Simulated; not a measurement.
# C2H5BO: the cost of one run

The runs use an electronic-structure code, Gaussian basis; PBE0-D4/def2-TZVP structures, single points in def2-TZVPP, no counterpoise correction.

Levels: SPW92, PBE-D4, BLYP-D4, r2SCAN-D4, B97M-V, PBE0-D4, B3LYP-D4, r2SCAN0-D4, BHLYP-D4, CAM-B3LYP-D4, wB97X-V, wB97M-V, B2PLYP, PBE-QIDH, RPA on PBE, Hartree-Fock, MP2, CCSD, CCSD(T).

Cores are frozen in the correlated methods. B3LYP uses VWN-RPA correlation. B2PLYP carries no dispersion term here.

56 further runs of the same task are left out: 56 set aside as unsound or not needed.

## Step 1: Starting geometry

The complex: 11 atoms, charge 0, spin multiplicity 1.

Atoms are counted from 1 here; the program's logs count them from 0.

Bond lengths: B1–O3 1.329 Å, B1–C4 1.532 Å, B1–C6 1.539 Å, Cl2–H5 1.296 Å, O3–C4 1.491 Å, C4–H7 1.087 Å, C4–H8 1.087 Å, C6–H9 1.091 Å, C6–H10 1.094 Å, C6–H11 1.094 Å. Angles: O3–B1–C4 62.3°, O3–B1–C6 140.3°, C4–B1–C6 157.3°, B1–O3–C4 65.5°, B1–C4–O3 52.1°, B1–C4–H7 122.6°, B1–C4–H8 122.6°, O3–C4–H7 112.5°, O3–C4–H8 112.5°, H7–C4–H8 114.2°, B1–C6–H9 112.4°, B1–C6–H10 110.1°, B1–C6–H11 110.1°, H9–C6–H10 109.0°, H9–C6–H11 109.0°, H10–C6–H11 105.9°.

Coordinates:

```xyz
11
charge 0, multiplicity 1
B    -0.5598    0.0376    0.4096
Cl    2.3417    0.0869   -1.7190
O    -1.3329    0.9642    0.9654
C    -0.2141    1.5061    0.1422
H     1.3343    0.4364   -0.9822
C    -0.4205   -1.4927    0.3235
H    -0.5650    2.0401   -0.7370
H     0.5121    2.0544    0.7366
H    -1.1906   -2.0135    0.8943
H    -0.4693   -1.8174   -0.7202
H     0.5639   -1.8021    0.6870
```

Its parts: C₂H₅BO holds atoms 1, 3, 4, 6, 7, 8, 9, 10, 11; HCl holds atoms 2, 5. Each part counts its atoms afresh in its own runs.

## Step 2: Relaxing C₂H₅BO alone

relax-a/in.yaml reads:

```yaml
crystal:
  periodic: [false, false, false]
  atoms:
    - {symbol: B, position_ang: [-0.559760, 0.037647, 0.409608]}
    - {symbol: O, position_ang: [-1.332908, 0.964195, 0.965413]}
    - {symbol: C, position_ang: [-0.214149, 1.506117, 0.142223]}
    - {symbol: C, position_ang: [-0.420509, -1.492722, 0.323460]}
    - {symbol: H, position_ang: [-0.564998, 2.040061, -0.737039]}
    - {symbol: H, position_ang: [0.512146, 2.054368, 0.736586]}
    - {symbol: H, position_ang: [-1.190576, -2.013511, 0.894257]}
    - {symbol: H, position_ang: [-0.469320, -1.817375, -0.720221]}
    - {symbol: H, position_ang: [0.563948, -1.802078, 0.687001]}
basis:
  gaussian: {orbitals: def2-TZVP}
hamiltonian: {xc: pbe0, dispersion: d4}
relax: {f_tol: 0.005, max_steps: 200}
```

Run with:

```
$ dft run in.yaml --threads 4 --pin off --events-out ev --progress --plain --max-ram 9574MiB
```

What time and memory should one allow on 4 threads of Intel Xeon at 2.50GHz, shared host?

About 23 s, with a peak of 0.58 GiB.
